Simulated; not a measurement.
**CaGeN: from a guess to a relaxed structure**

The task: take a trial cell of CaGeN to zero force and stress.

Method: DFT PBE, scalar-relativistic, plane waves, PAW.

### 1 The starting structure

It takes space group P6_3/mmc (No. 194, hexagonal). The conventional cell has a = 4.181 Å, b = 4.181 Å, c = 7.254 Å, α = 90.00°, β = 90.00°, γ = 120.00°. Ca (site symmetry -3m) is surrounded by 6 Ge at 3.02 Å and 6 N at 3.02 Å. Ge (site symmetry -6m2) is surrounded by 3 N at 2.41 Å. N (site symmetry -6m2) has 3 Ge at 2.41 Å and 6 Ca at 3.02 Å in its first shell of neighbours.

Coordinates:

```cif
data_structure
_symmetry_space_group_name_H-M 'P6_3/mmc'
_symmetry_Int_Tables_number 194
_cell_length_a 4.1810
_cell_length_b 4.1810
_cell_length_c 7.2535
_cell_angle_alpha 90.000
_cell_angle_beta 90.000
_cell_angle_gamma 120.000
_cell_volume 109.81
loop_
_atom_site_label
_atom_site_type_symbol
_atom_site_symmetry_multiplicity
_atom_site_Wyckoff_symbol
_atom_site_fract_x
_atom_site_fract_y
_atom_site_fract_z
_atom_site_occupancy
Ca1 Ca 2 a 0.00000 0.00000 0.00000 1
Ge1 Ge 2 d 0.33333 0.66667 0.75000 1
N1 N 2 c 0.33333 0.66667 0.25000 1
```

A structure generator made this guess: species swapped into a database cell of TmCuSi (P6_3/mmc, No. 194), with Ca on the Tm sites, Ge on the Si sites and N on the Cu sites. Its size is a rough estimate.

### 2 A first look at the guess

input.yaml

```yaml
crystal:
  lattice:
    - [4.18100356, 0.0, 0.0]
    - [-2.09050178, 3.62085529, 0.0]
    - [0.0, 0.0, 7.2535449]
  atoms:
    - { symbol: Ca, position: [0.0, 0.0, 0.0] }
    - { symbol: Ca, position: [0.0, 0.0, 0.5] }
    - { symbol: Ge, position: [0.33333333, 0.66666667, 0.75] }
    - { symbol: Ge, position: [0.66666667, 0.33333333, 0.25] }
    - { symbol: "N", position: [0.33333333, 0.66666667, 0.25] }
    - { symbol: "N", position: [0.66666667, 0.33333333, 0.75] }
basis:
  ecutwfc: 420
kpoints:
  mp_grid: { grid: [6, 6, 4] }
hamiltonian:
  xc: pbe
scf:
  occupations: { method: gaussian, width: 0.1 }
  lower_state_search: "off"
output:
  forces: true
  stress: true
  eigenvalues: true
```

On the command line:

```bash
$ dft run input.yaml --threads 1 --pin off --max-ram 2560MiB --backend cpu --events-out ev --progress --plain --runs-dir out
```

What it wrote, shortened:

```text
Warning: RAYON_NUM_THREADS=1 ignored (pool sized by the plan → 1); use --threads N
[...]
Pseudopotentials: kind: paw
Pseudopotential: Ca, paw, valence charge 10, recommended cutoff 420 eV (normal), Ca.paw
Pseudopotential: Ge, paw, valence charge 14, recommended cutoff 420 eV (normal), Ge.paw
Pseudopotential: N, paw, valence charge 5, recommended cutoff 420 eV (normal), N.paw
Functional definition: PBE
[...]
Crystal: 6 atoms, lattice volume = 109.810 Å³
Basis set: ecut = 420 eV, 2071 PW (Γ), exchange–correlation on 60×60×100 points (8 copies of the dense FFT grid, shifted against one another)
Bands: 35, of which v1, the nominal top of the filled ones, is band 29 counted from 1 (28 counted from 0)
Symmetry: 24 space group operations
Space group: P63/mmc (ITA 194), of the structure as read, at distance tolerance 4.8e-5 Å
k-points: 21 of 144
[...]
SCF iter   1: F=—  HF=-12990.102327 eV  |F-HF|=—  |Δ(HF+E_count)|=         —  Δρ=5.96e-3  dr2=3.26e-2  ethr=1.77e-3  ⟨swp⟩=8.5  Hψ=3278  notcnv=0
[...]
SCF iter   7: F=-12990.095571 eV  HF=-12990.095571 eV  |F-HF|=3.91e-9  |Δ(HF+E_count)|=   2.66e-7  Δρ=6.01e-6  dr2=4.47e-8  ethr=1.72e-10  ⟨swp⟩=4.0  Hψ=3047  notcnv=0
[...]
SCF converged after 7 iterations
Free energy (F): -12990.095571 eV
[...]
E sigma→0 (E₀):  -12990.091071 eV
Entropy (-TS):   -0.009000 eV (-1.500 meV/atom)
Fermi energy:    8.723675 eV
[...]
--- Forces (eV/Å), atoms counted from 1 ---
  atom   1  Ca    -0.00000000    -0.00000000     0.00000000
  atom   2  Ca    -0.00000000     0.00000000     0.00000000
  atom   3  Ge     0.00000000     0.00000000     0.00000000
  atom   4  Ge    -0.00000000     0.00000000     0.00000000
  atom   5  N      0.00000000     0.00000000     0.00000000
  atom   6  N     -0.00000000     0.00000000     0.00000000
[...]
--- Stress (GPa, compression-positive) ---
      -12.162409       0.000000       0.000000
        0.000000     -12.162409       0.000000
        0.000000       0.000000       8.104893
  P = ⅓ Tr σ = -5.4066 GPa (-54.066 kbar)
--- Band table (eV; the first three rows and the last of 21) ---
[...]
```

Run time: 4.5 s. Hardware: 1 thread of AMD EPYC 7R43 (Zen 3), shared host; peak memory 0.45 GiB.

Read-out: pressure -5.4 GPa, largest force 0.00 eV/Å, gap on this mesh none (metal). A guess like this is first relaxed loosely on the coarse mesh.

### 3 A loose first relaxation

input.yaml: that of step 2 with these lines changed.

```diff
@@ -25 +25,6 @@
   eigenvalues: true
+relax:
+  adjacent_minimum: "off"
+  f_tol: 0.04
+  max_steps: 70
+  cell: { stress_tol: 0.4 }
```

On the command line:

```bash
$ dft run input.yaml --threads 1 --pin off --max-ram 2560MiB --backend cpu --events-out ev --progress --plain --runs-dir out
```

What it wrote:

```text
Warning: RAYON_NUM_THREADS=1 ignored (pool sized by the plan → 1); use --threads N
Engine: dft, x86_64-unknown-linux-gnu
[... 5 set-up lines as earlier in the session ...]
  parameter kappa = 0.804
  parameter beta = 0.06672455060314922
  exchange = pbe_x(kappa = kappa, mu = beta*pi^2/3)
  correlation = pbe_c(beta = beta)
Crystal: 6 atoms, lattice volume = 109.810 Å³
Basis set: ecut = 420 eV, 2071 PW (Γ), exchange–correlation on 60×60×100 points (8 copies of the dense FFT grid, shifted against one another)
Bands: 35, of which v1, the nominal top of the filled ones, is band 29 counted from 1 (28 counted from 0)
[... 2 set-up lines as earlier in the session ...]
k-points: 21 of 144
Non-local potential: Ca, projectors of the file, l = 0: 3, l = 1: 2, l = 2: 2
Non-local potential: Ge, projectors of the file, l = 0: 2, l = 1: 2, l = 2: 3, l = 3: 1
Non-local potential: N, projectors of the file, l = 0: 2, l = 1: 2, l = 2: 1
PAW form: soft (Blöchl's): semilocal exchange-correlation on the pseudo side does not see the compensation charge
PAW one-centre angular grid: Ca, 110 points (default); XC on 64 Gauss nodes
PAW one-centre angular grid: Ge, 590 points (default); XC on 64 Gauss nodes
PAW one-centre angular grid: N, 110 points (default); XC on 64 Gauss nodes
Initial density: superposition of atomic densities (neutral atoms: chi_scale 0, normalization atom), corrected by the library's trained network
Initial wavefunctions: pseudopotential atomic-orbital guess
Functional: x = pbe(κ = 0.804, μ = 0.2195149727645171), c = pbe(β = 0.06672455060314922)
SCF iter   1: F=—  HF=-12990.102324 eV  |F-HF|=—  |Δ(HF+E_count)|=         —  Δρ=5.96e-3  dr2=3.26e-2  ethr=1.77e-3  ⟨swp⟩=8.5  Hψ=3278  notcnv=0
preconditioner: auto → Kerker (q_TF=auto, 2.453 Å⁻¹)  [metal: Δε(μ)=0.147 eV  Ē_g=18.155 eV  σ=0.100 eV  W_gap=0.49  n_scr=34 (ndim 8)  ℏωp=26.0 eV  f_vac=0.000  D(μ)=1.78/eV (n_scr^D=2)]
SCF iter   2: F=—  HF=-12990.098214 eV  |F-HF|=—  |Δ(HF+E_count)|=   4.11e-3  Δρ=3.40e-3  dr2=1.28e-2  ethr=5.63e-5  ⟨swp⟩=1.0  Hψ=904  notcnv=0  defer=1
preconditioner: auto → Resta (q_TF=auto, 2.453 Å⁻¹)  ε∞=3.1  [insulator: Δε(μ)=0.152 eV  Ē_g=18.146 eV  σ=0.100 eV  W_gap=0.50  n_scr=34 (ndim 8)  ℏωp=26.0 eV  f_vac=0.000  D(μ)=1.78/eV (n_scr^D=2)  ε∞_Penn≈3.1]
SCF iter   3: F=—  HF=-12990.095724 eV  |F-HF|=—  |Δ(HF+E_count)|=   2.49e-3  Δρ=6.70e-4  dr2=6.29e-4  ethr=2.21e-5  ⟨swp⟩=2.0  Hψ=859  notcnv=0  defer=1
SCF iter   4: F=—  HF=-12990.095625 eV  |F-HF|=—  |Δ(HF+E_count)|=   9.88e-5  Δρ=2.29e-4  dr2=5.59e-5  ethr=1.08e-6  ⟨swp⟩=2.0  Hψ=1279  notcnv=0  defer=1
SCF iter   5: F=—  HF=-12990.095574 eV  |F-HF|=—  |Δ(HF+E_count)|=   5.04e-5  Δρ=1.02e-4  dr2=1.30e-5  ethr=9.63e-8  ⟨swp⟩=2.0  Hψ=1263  notcnv=0  defer=1
SCF iter   6: F=—  HF=-12990.095571 eV  |F-HF|=—  |Δ(HF+E_count)|=   3.54e-6  Δρ=2.84e-5  dr2=1.16e-6  ethr=2.24e-8  ⟨swp⟩=2.0  Hψ=1278  notcnv=0  defer=1
SCF iter   7: F=-12990.095571 eV  HF=-12990.095571 eV  |F-HF|=4.46e-9  |Δ(HF+E_count)|=   2.64e-7  Δρ=5.98e-6  dr2=4.41e-8  ethr=1.72e-10  ⟨swp⟩=7.8  Hψ=3493  notcnv=0
SCF 1 converged in 7 iterations: F = -12990.095571 eV  dr2 = 4.41e-8
relax step   1: F+E_penalty+E_count = -12990.09557062 eV  Δ(F+E_penalty+E_count) = +0.000e0 eV  max|allowed force component| = 4.441e-16 eV/Å  Δτ_max = 0.0000 Å  P = -5.407 GPa  Ω = 109.810 Å³  (7 SCF iters, dr2 threshold 1.00e-7 eV, accepted)
Crystal: 6 atoms, lattice volume = 104.838 Å³
Basis set: ecut = 420 eV, 2077 PW (Γ), exchange–correlation on 60×60×100 points (8 copies of the dense FFT grid, shifted against one another)
Initial density: handed on by an earlier stage of this run
Initial wavefunctions: those handed on with the density
iter 1 solved again at ethr=4.38e-5 eV; its pass at ethr=3.10e-3 eV (dr2=2.54e-2 eV) is discarded
SCF iter   1: F=—  HF=-12990.959379 eV  |F-HF|=—  |Δ(HF+E_count)|=         —  Δρ=5.26e-3  dr2=2.53e-2  ethr=4.38e-5  ⟨swp⟩=1.3  Hψ=4254  notcnv=0
preconditioner: auto → Kerker (q_TF=auto, 2.472 Å⁻¹)  [metal: Δε(μ)=0.075 eV  Ē_g=18.435 eV  σ=0.100 eV  W_gap=0.36  n_scr=34 (ndim 8)  ℏωp=26.6 eV  f_vac=0.000  D(μ)=3.02/eV (n_scr^D=22)]
SCF iter   2: F=—  HF=-12990.956946 eV  |F-HF|=—  |Δ(HF+E_count)|=   2.43e-3  Δρ=3.09e-3  dr2=9.74e-3  ethr=4.37e-5  ⟨swp⟩=1.0  Hψ=735  notcnv=0
SCF iter   3: F=—  HF=-12990.955828 eV  |F-HF|=—  |Δ(HF+E_count)|=   1.12e-3  Δρ=5.87e-4  dr2=4.79e-4  ethr=1.68e-5  ⟨swp⟩=2.0  Hψ=882  notcnv=0
SCF iter   4: F=—  HF=-12990.955952 eV  |F-HF|=—  |Δ(HF+E_count)|=   1.24e-4  Δρ=1.59e-4  dr2=2.02e-5  ethr=8.25e-7  ⟨swp⟩=3.0  Hψ=1307  notcnv=0
SCF iter   5: F=—  HF=-12990.955959 eV  |F-HF|=—  |Δ(HF+E_count)|=   7.28e-6  Δρ=7.75e-5  dr2=6.22e-6  ethr=3.48e-8  ⟨swp⟩=2.0  Hψ=1284  notcnv=0
SCF iter   6: F=—  HF=-12990.955957 eV  |F-HF|=—  |Δ(HF+E_count)|=   2.33e-6  Δρ=2.52e-5  dr2=8.88e-7  ethr=1.07e-8  ⟨swp⟩=2.0  Hψ=1295  notcnv=0
SCF iter   7: F=-12990.955957 eV  HF=-12990.955957 eV  |F-HF|=1.23e-8  |Δ(HF+E_count)|=   3.62e-7  Δρ=7.26e-6  dr2=1.00e-7  ethr=1.03e-9  ⟨swp⟩=6.0  Hψ=2821  notcnv=0
SCF 2 converged in 7 iterations: F = -12990.955957 eV  dr2 = 1.00e-7
relax step   2: F+E_penalty+E_count = -12990.95595712 eV  Δ(F+E_penalty+E_count) = -8.604e-1 eV  max|allowed force component| = 4.688e-16 eV/Å  Δτ_max = 0.0000 Å  P = -2.200 GPa  Ω = 104.838 Å³  energy of the carried Pulay correction = +4.764e-3 eV  (7 SCF iters, dr2 threshold 6.00e-7 eV, accepted)
Crystal: 6 atoms, lattice volume = 102.051 Å³
Basis set: ecut = 420 eV, 2019 PW (Γ), exchange–correlation on 60×60×100 points (8 copies of the dense FFT grid, shifted against one another)
iter 1 solved again at ethr=7.66e-5 eV; its pass at ethr=3.10e-3 eV (dr2=4.44e-2 eV) is discarded
SCF iter   1: F=—  HF=-12991.300452 eV  |F-HF|=—  |Δ(HF+E_count)|=         —  Δρ=7.06e-3  dr2=4.44e-2  ethr=7.66e-5  ⟨swp⟩=1.0  Hψ=4380  notcnv=0
preconditioner: auto → Kerker (q_TF=auto, 2.483 Å⁻¹)  [metal: Δε(μ)=0.052 eV  Ē_g=18.656 eV  σ=0.100 eV  W_gap=0.28  n_scr=36 (ndim 8)  ℏωp=27.0 eV  f_vac=0.000  D(μ)=2.69/eV (n_scr^D=22)]
SCF iter   2: F=—  HF=-12991.294446 eV  |F-HF|=—  |Δ(HF+E_count)|=   6.01e-3  Δρ=3.36e-3  dr2=9.87e-3  ethr=7.66e-5  ⟨swp⟩=2.0  Hψ=781  notcnv=0
SCF iter   3: F=—  HF=-12991.293225 eV  |F-HF|=—  |Δ(HF+E_count)|=   1.22e-3  Δρ=6.66e-4  dr2=4.63e-4  ethr=1.70e-5  ⟨swp⟩=2.0  Hψ=851  notcnv=0
SCF iter   4: F=—  HF=-12991.293675 eV  |F-HF|=—  |Δ(HF+E_count)|=   4.50e-4  Δρ=2.11e-4  dr2=2.88e-5  ethr=7.98e-7  ⟨swp⟩=2.0  Hψ=1291  notcnv=0
SCF iter   5: F=—  HF=-12991.293658 eV  |F-HF|=—  |Δ(HF+E_count)|=   1.76e-5  Δρ=9.41e-5  dr2=8.07e-6  ethr=4.97e-8  ⟨swp⟩=2.0  Hψ=1294  notcnv=0
SCF iter   6: F=—  HF=-12991.293660 eV  |F-HF|=—  |Δ(HF+E_count)|=   1.97e-6  Δρ=2.52e-5  dr2=7.60e-7  ethr=1.39e-8  ⟨swp⟩=2.0  Hψ=1291  notcnv=0
SCF iter   7: F=-12991.293660 eV  HF=-12991.293660 eV  |F-HF|=7.69e-9  |Δ(HF+E_count)|=   3.24e-7  Δρ=4.98e-6  dr2=3.10e-8  ethr=1.03e-9  ⟨swp⟩=5.7  Hψ=2838  notcnv=0
SCF 3 converged in 7 iterations: F = -12991.293660 eV  dr2 = 3.10e-8
relax step   3: F+E_penalty+E_count = -12991.29365999 eV  Δ(F+E_penalty+E_count) = -3.377e-1 eV  max|allowed force component| = 7.278e-16 eV/Å  Δτ_max = 0.0000 Å  P = +0.607 GPa  Ω = 102.051 Å³  energy of the carried Pulay correction = +7.355e-3 eV  (7 SCF iters, dr2 threshold 6.00e-7 eV, accepted)
[... 11 lines left out ...]
relax step   4: F+E_penalty+E_count = -12991.32414783 eV  Δ(F+E_penalty+E_count) = -3.049e-2 eV  max|allowed force component| = 1.197e-15 eV/Å  Δτ_max = 0.0000 Å  P = -1.232 GPa  Ω = 105.178 Å³  energy of the carried Pulay correction = +3.494e-3 eV  (6 SCF iters, dr2 threshold 6.00e-7 eV, accepted)
[... 11 lines left out ...]
relax step   5: F+E_penalty+E_count = -12991.33413170 eV  Δ(F+E_penalty+E_count) = -9.984e-3 eV  max|allowed force component| = 1.966e-15 eV/Å  Δτ_max = 0.0000 Å  P = +0.110 GPa  Ω = 103.247 Å³  energy of the carried Pulay correction = +5.699e-3 eV  (6 SCF iters, dr2 threshold 6.00e-7 eV, accepted)
[... 11 lines left out ...]
relax step   6: F+E_penalty+E_count = -12991.35844229 eV  Δ(F+E_penalty+E_count) = -2.431e-2 eV  max|allowed force component| = 1.966e-15 eV/Å  Δτ_max = 0.0000 Å  P = +0.380 GPa  Ω = 103.247 Å³  stress off target by 9.05e-1 GPa  SCF on the basis re-selected at this cell (its energy is not comparable with the rows above)  (6 SCF iters)
[... 13 lines left out ...]
relax step   7: F+E_penalty+E_count = -12991.36005245 eV  Δ(F+E_penalty+E_count) = -1.610e-3 eV  max|allowed force component| = 1.197e-15 eV/Å  Δτ_max = 0.0000 Å  P = +0.050 GPa  Ω = 103.832 Å³  energy of the carried Pulay correction = -6.655e-4 eV  (6 SCF iters, dr2 threshold 6.00e-7 eV, accepted)
iter 1 solved again at ethr=1.22e-6 eV; its pass at ethr=3.10e-3 eV (dr2=7.07e-4 eV) is discarded
SCF iter   1: F=—  HF=-12991.360158 eV  |F-HF|=—  |Δ(HF+E_count)|=         —  Δρ=2.45e-4  dr2=1.49e-6  ethr=1.22e-6  ⟨swp⟩=2.9  Hψ=4922  notcnv=0
eigensolver tolerance schedule: the retry pair's looser diagonalisation over-reported the residual by 473.74 of it (diagonalisation noise at 0.23 of the residual, at the tolerance the schedule requests for it); recorded, not acted on — ethr = c·dr2/N_el stays at c = 1.0e-1
preconditioner: auto → Resta (q_TF=auto, 2.476 Å⁻¹)  ε∞=3.1  [insulator: Δε(μ)=0.169 eV  Ē_g=18.668 eV  σ=0.100 eV  W_gap=0.69  n_scr=36 (ndim 8)  ℏωp=26.8 eV  f_vac=0.000  D(μ)=3.06/eV (n_scr^D=24)  ε∞_Penn≈3.1]
SCF iter   2: F=—  HF=-12991.360637 eV  |F-HF|=—  |Δ(HF+E_count)|=   4.79e-4  Δρ=1.24e-4  dr2=3.45e-7  ethr=2.57e-9  ⟨swp⟩=2.0  Hψ=1074  notcnv=0
SCF iter   3: F=—  HF=-12991.360790 eV  |F-HF|=—  |Δ(HF+E_count)|=   1.54e-4  Δρ=9.30e-6  dr2=8.27e-9  ethr=5.95e-10  ⟨swp⟩=2.0  Hψ=1060  notcnv=0
iter 4 did not close the SCF: its close was put off for the readings that it lacked (scf_convergence_deferred on its scf_iter line)
SCF iter   4: F=-12991.360791 eV  HF=-12991.360791 eV  |F-HF|=4.00e-11  |Δ(HF+E_count)|=   8.16e-7  Δρ=3.98e-7  dr2=1.33e-10  ethr=1.43e-11  ⟨swp⟩=2.0  Hψ=908  notcnv=0
iter 5 did not close the SCF: its close was put off for the readings that it lacked (scf_convergence_deferred on its scf_iter line)
SCF iter   5: F=-12991.360791 eV  HF=-12991.360791 eV  |F-HF|=1.09e-11  |Δ(HF+E_count)|=  1.02e-10  Δρ=1.13e-7  dr2=7.74e-12  ethr=1.00e-12  ⟨swp⟩=1.5  Hψ=775  notcnv=0
SCF iter   6: F=-12991.360791 eV  HF=-12991.360791 eV  |F-HF|=1.82e-12  |Δ(HF+E_count)|=  1.46e-11  Δρ=4.06e-8  dr2=2.35e-12  ethr=1.00e-12  ⟨swp⟩=2.3  Hψ=1811  notcnv=0
SCF 8 converged in 6 iterations: F = -12991.360791 eV  dr2 = 2.35e-12
relax step   8: F+E_penalty+E_count = -12991.36079086 eV  Δ(F+E_penalty+E_count) = -7.384e-4 eV  max|allowed force component| = 9.005e-16 eV/Å  Δτ_max = 0.0000 Å  P = +0.060 GPa  Ω = 103.832 Å³  stress off target by 1.82e-1 GPa  SCF on the basis re-selected at this cell (its energy is not comparable with the rows above)  (6 SCF iters)
basis re-selected at this cell: Δ(F+E_penalty+E_count) = -7.384e-4 eV, ΔP = +0.010 GPa vs the last step (what re-selecting the basis moved, of the pressure what is left beyond the Pulay correction that the steps carried, after the strain that the cell walked since its last selection, with what the two solves' SCF thresholds leave and, on support functions, any second-order correction that the steps lacked; it is no measure of the basis error at this ecutwfc). This SCF's stress stands 1.82e-1 GPa from its target on what of the cell is left free (relax.cell.stress_tol is 4.00e-1 GPa) and its largest allowed force component is 9.01e-16 eV/Å (relax.f_tol is 4.00e-2 eV/Å): within both
SCF converged after 6 iterations
Free energy (F): -12991.360791 eV
Harris-Foulkes:  -12991.360791 eV  (|F-HF|=1.82e-12)
Internal energy: -12991.345505 eV  (E = F + TS)
E sigma→0 (E₀):  -12991.353148 eV
Entropy (-TS):   -0.015286 eV (-2.548 meV/atom)
Fermi energy:    9.325023 eV
--- Per-component energies (eV) ---
  E_band       = -488.761879
  E_kinetic    = 1030.404352
  E_local      = -6400.424808  (includes V_loc(G=0)·N_el)
  E_nonlocal   = 1053.332570
  E_hartree    = 2616.852964
  E_xc         = -546.114571
  E_vxc        = -624.568721  (∫ρ·V_xc dr)
  E_paw        = -6003.577435  (= ΣΔE_a)
  E_vpaw       = -781.212110  (= ΣTr[D̂ρ^β])
  E_aug_tail   = 0.000822  (compensation charges beyond the density's cutoff)
  E_ewald      = -4741.819399
  E_smearing   = -0.015286  (= −TS)
  E_closure    = -0.000000  (closes the sum)
  Σ components = -12991.360791   (vs F -12991.360791, Δ=0.00e0)
--- Forces (eV/Å), atoms counted from 1 ---
  atom   1  Ca     0.00000000     0.00000000     0.00000000
  atom   2  Ca     0.00000000     0.00000000     0.00000000
  atom   3  Ge     0.00000000     0.00000000    -0.00000000
  atom   4  Ge     0.00000000    -0.00000000     0.00000000
  atom   5  N      0.00000000     0.00000000    -0.00000000
  atom   6  N     -0.00000000    -0.00000000     0.00000000
  max |Σ_I F_I| component: 1.48e-16 eV/Å
--- Stress (GPa, compression-positive) ---
       -0.000263       0.000000       0.000000
       -0.000000      -0.000263       0.000000
        0.000000       0.000000       0.181675
  P = ⅓ Tr σ = 0.0604 GPa (0.604 kbar)
--- Band table (eV; the first three rows and the last of 21) ---
  k-point 0: bands = ["-31.4425", "-31.4394", "-14.8723", "-14.8723", "-14.8703", "-14.8703", "-14.7660", "-14.7660", "-14.7638", "-14.7638", "-14.7444", "-14.7440", "-12.6370", "-12.5357", "-12.3875", "-12.3875", "-12.3809", "-12.3809", "-5.5265", "-5.2281", "4.1418", "4.2050", "4.7127", "6.1819", "6.1819", "6.2630", "6.3937", "6.3937", "9.9801", "10.8823", "10.8823", "10.9238", "11.9039", "12.4614", "12.4614"]
  k-point 1: bands = ["-31.4421", "-31.4398", "-14.8720", "-14.8720", "-14.8706", "-14.8706", "-14.7657", "-14.7657", "-14.7641", "-14.7641", "-14.7443", "-14.7441", "-12.6224", "-12.5508", "-12.3865", "-12.3865", "-12.3818", "-12.3818", "-5.4838", "-5.2730", "4.1397", "4.1898", "4.9120", "5.9854", "6.2111", "6.2111", "6.3608", "6.3608", "10.1586", "10.8068", "11.0184", "11.0184", "12.0165", "12.0165", "12.0666"]
  k-point 2: bands = ["-31.4409", "-31.4409", "-14.8713", "-14.8713", "-14.8713", "-14.8713", "-14.7649", "-14.7649", "-14.7649", "-14.7649", "-14.7442", "-14.7442", "-12.5869", "-12.5869", "-12.3842", "-12.3842", "-12.3842", "-12.3842", "-5.3795", "-5.3795", "4.1581", "4.1581", "5.4114", "5.4114", "6.2841", "6.2841", "6.2841", "6.2841", "10.5091", "10.5091", "11.4154", "11.4154", "11.4154", "11.4154", "12.5502"]
  k-point 20: bands = ["-31.4246", "-31.4246", "-14.8738", "-14.8738", "-14.8599", "-14.8599", "-14.7719", "-14.7719", "-14.7701", "-14.7701", "-14.7289", "-14.7289", "-12.5235", "-12.5235", "-12.5062", "-12.5062", "-12.4979", "-12.4979", "-4.3413", "-4.3413", "0.6778", "0.6778", "3.9600", "3.9600", "6.7908", "6.7908", "8.3247", "8.3247", "10.2712", "10.2712", "11.8154", "11.8154", "12.8646", "12.8646", "14.0299"]
--- Relaxed structure (6 steps of the walk, 6 accepted, 2 SCFs on fresh bases) ---
  F+E_penalty+E_count = -12991.36079086 eV   max|allowed force component| = 9.005e-16 eV/Å   (the final SCF, on the basis selected at the relaxed cell)
  cell:  # Å, volume = 103.8315 Å³
    - [3.806124448226775, 1.0313440983687967e-32, 5.535066832278189e-34]
    - [-1.9030622241133874, 3.2962004621294163, 5.090420063098792e-35]
    - [9.602683961170747e-34, 6.563859922825575e-34, 8.276233472577072]
  atoms:
    - { symbol: Ca, position: [6.706397995795414e-34, -1.1228982590175348e-34, -1.843858925129026e-37] }
    - { symbol: Ca, position: [3.1985921362421717e-34, -7.682988088014715e-35, 0.5] }
    - { symbol: Ge, position: [0.3333333333333333, 0.6666666666666666, 0.7499999999999999] }
    - { symbol: Ge, position: [0.6666666666666666, 0.3333333333333333, 0.25] }
    - { symbol: N, position: [0.3333333333333333, 0.6666666666666666, 0.25] }
    - { symbol: N, position: [0.6666666666666666, 0.3333333333333333, 0.7499999999999999] }
```

Run time: 37 s. Hardware: 1 thread of AMD EPYC 7R43 (Zen 3), shared host; peak memory 0.46 GiB.

Step by step:

| step | E - E(step 1) (eV/cell) | largest force component (eV/Å) | pressure (GPa) | volume (Å³) |
| --- | --- | --- | --- | --- |
| 1 | 0.0000 | 0.0000 | -5.41 | 109.81 |
| 2 | -0.8604 | 0.0000 | -2.20 | 104.84 |
| 3 | -1.1981 | 0.0000 | 0.61 | 102.05 |
| 4 | -1.2286 | 0.0000 | -1.23 | 105.18 |
| 5 | -1.2386 | 0.0000 | 0.11 | 103.25 |
| 6 | -1.2629 | 0.0000 | 0.38 | 103.25 |
| 7 | -1.2645 | 0.0000 | 0.05 | 103.83 |
| 8 | -1.2652 | 0.0000 | 0.06 | 103.83 |

Step 1 is the start. Steps 6, 8 each repeat the geometry before them on a plane-wave basis chosen anew, so the energy can jump there without any move.

|  | before | after | change |
| --- | --- | --- | --- |
| a (Å) | 4.181 | 3.806 | -9.0 % |
| b (Å) | 4.181 | 3.806 | -9.0 % |
| c (Å) | 7.254 | 8.276 | +14.1 % |
| volume (Å³/atom) | 18.30 | 17.31 | -5.4 % |
| shortest distance (Å) | 2.414 | 2.197 | -9.0 % |
| space group (0.01 Å) | P6_3/mmc | P6_3/mmc | same |

The run keeps the 24 symmetry operations of the start, so it could not have lowered the symmetry.

(Part 1 of 2 ends here.)
